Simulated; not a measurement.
# B7Se: from a guess to a relaxed structure, part 2 of 2

Where does this trial cell of B7Se go when cell and atoms are let free?

DFT PBE, scalar-relativistic, plane waves, PAW.

### 4 Full relaxation

The end of the coarse run is made exact in the group found at a tolerance of 0.06 Å and reduced to its primitive cell.

input.yaml reads:

```yaml
crystal:
  lattice:
    - [4.6654309284, 0.0, 0.0]
    - [0.0, 4.6654309284, 0.0]
    - [0.0, 0.0, 4.6654309284]
  atoms:
    - { symbol: B, position: [0.8312413635, 0.5, 0.5] }
    - { symbol: B, position: [0.1687586365, 0.5, 0.5] }
    - { symbol: B, position: [0.5, 0.8312413635, 0.5] }
    - { symbol: B, position: [0.5, 0.1687586365, 0.5] }
    - { symbol: B, position: [0.5, 0.5, 0.8312413635] }
    - { symbol: B, position: [0.5, 0.5, 0.1687586365] }
    - { symbol: B, position: [0.5, 0.5, 0.5] }
    - { symbol: Se, position: [0.0, 0.0, 0.0] }
basis:
  ecutwfc: 420
kpoints:
  mp_grid: { grid: [8, 8, 8] }
hamiltonian:
  xc: pbe
scf:
  occupations: { method: gaussian, width: 0.1 }
output:
  forces: true
  stress: true
  eigenvalues: true
relax:
  adjacent_minimum: "off"
  f_tol: 0.01
  max_steps: 80
  cell: { stress_tol: 0.05 }
```

Launch:

```bash
> dft run input.yaml --threads 1 --pin off --max-ram 2048MiB --backend cpu --events-out ev --progress --plain --runs-dir out
```

The log of the run (excerpt; [...] marks lines left out):

```text
Warning: RAYON_NUM_THREADS=1 ignored (pool sized by the plan → 1); use --threads N
[...]
Pseudopotentials: kind: paw
Pseudopotential: B, paw, valence charge 3, recommended cutoff 420 eV (normal), B.paw
Pseudopotential: Se, paw, valence charge 16, recommended cutoff 420 eV (normal), Se.paw
Functional definition: PBE
[...]
Crystal: 8 atoms, lattice volume = 101.549 Å³
Basis set: ecut = 420 eV, 1935 PW (Γ), exchange–correlation on 64×64×64 points (8 copies of the dense FFT grid, shifted against one another)
Bands: 27, of which v1, the nominal top of the filled ones, is band 19 counted from 1 (18 counted from 0)
Symmetry: 48 space group operations
Space group: Pm-3m (ITA 221), of the structure as read, at distance tolerance 4.7e-5 Å
k-points: 35 of 512
[...]
SCF iter   1: F=—  HF=-6549.816443 eV  |F-HF|=—  |Δ(HF+E_count)|=         —  Δρ=1.46e-2  dr2=5.08e-1  ethr=1.77e-3  ⟨swp⟩=6.7  Hψ=4645  notcnv=0
[...]
  P = ⅓ Tr σ = 0.0062 GPa (0.062 kbar)
--- Band table (eV; the first three rows and the last of 35) ---
[... band rows left out ...]
[...]
--- Relaxed structure (3 steps of the walk, 3 accepted, 1 SCFs on fresh bases) ---
  F+E_penalty+E_count = -6549.73721731 eV   max|allowed force component| = 7.373e-5 eV/Å   (the final SCF, on the basis selected at the relaxed cell)
  cell:  # Å, volume = 101.5762 Å³
    - [4.665848693830808, 8.345696425678021e-34, 0.0]
    - [8.345696425678021e-34, 4.665848693830808, -2.5679065925163143e-34]
    - [0.0, -2.5679065925163143e-34, 4.665848693830808]
  atoms:
    - { symbol: B, position: [0.8318918197019419, 0.5, 0.5] }
    - { symbol: B, position: [0.16810818029805802, 0.5, 0.5] }
    - { symbol: B, position: [0.5, 0.8318918197019419, 0.5] }
    - { symbol: B, position: [0.5, 0.16810818029805802, 0.5] }
    - { symbol: B, position: [0.5, 0.5, 0.8318918197019419] }
    - { symbol: B, position: [0.5, 0.5, 0.16810818029805802] }
    - { symbol: B, position: [0.5, 0.5, 0.5] }
    - { symbol: Se, position: [3.4858586134635383e-20, 6.02012521173031e-36, 1.752286445557215e-35] }
```

Wall time 23 s (1 thread of Arm Neoverse V1, shared host); peak memory 0.39 GiB.

Relaxation path:

| step | energy from step 1 (eV/cell) | largest force component (eV/Å) | pressure (GPa) | volume (Å³) |
| --- | --- | --- | --- | --- |
| 1 | 0.0000 | 0.1758 | 0.01 | 101.55 |
| 2 | -0.0012 | 0.0940 | 0.08 | 101.49 |
| 3 | -0.0016 | 0.0002 | 0.00 | 101.58 |
| 4 | -0.0017 | 0.0001 | 0.01 | 101.58 |

Step 1 is the start. Step 4 repeats the geometry before it on a plane-wave basis chosen anew for that cell, so its energy need not be comparable with the rows above.

|  | before | after | change |
| --- | --- | --- | --- |
| a (Å) | 4.665 | 4.666 | 0.0 % |
| b (Å) | 4.665 | 4.666 | 0.0 % |
| c (Å) | 4.665 | 4.666 | 0.0 % |
| volume (Å³/atom) | 12.69 | 12.70 | 0.0 % |
| shortest distance (Å) | 1.545 | 1.549 | +0.2 % |
| space group (0.01 Å) | Pm-3m | Pm-3m | same |

The run keeps the 48 symmetry operations of the start, so it could not have lowered the symmetry.

### 5 Outcome

This closing draws on all 2 parts. Changes of volume or cell count from the first structure of part 1.

| quantity | value |
| --- | --- |
| symmetry at the end (tolerance 0.05 Å) | space group Pm-3m (No. 221) |
| conventional cell | a = 4.666 Å, b = 4.666 Å, c = 4.666 Å, α = 90.00°, β = 90.00°, γ = 90.00° |
| volume | 12.70 Å³/atom |
| energy over the elements | +1.34 eV/atom |
| gap on the mesh | none (metal) |

In words: The space group Pm-3m (No. 221) is kept, and the volume per atom grows by 5.0 % from the first guess. With a positive formation energy it can't be a ground state. No finished test with a distortion of lower symmetry is shown, so the end may be a saddle point. The final runs have no spin polarisation, so no magnetic state was tried and one may lie lower. Where forces pass 15 eV/Å atoms stand far too close, the PAW spheres overlap strongly and those numbers are rough.
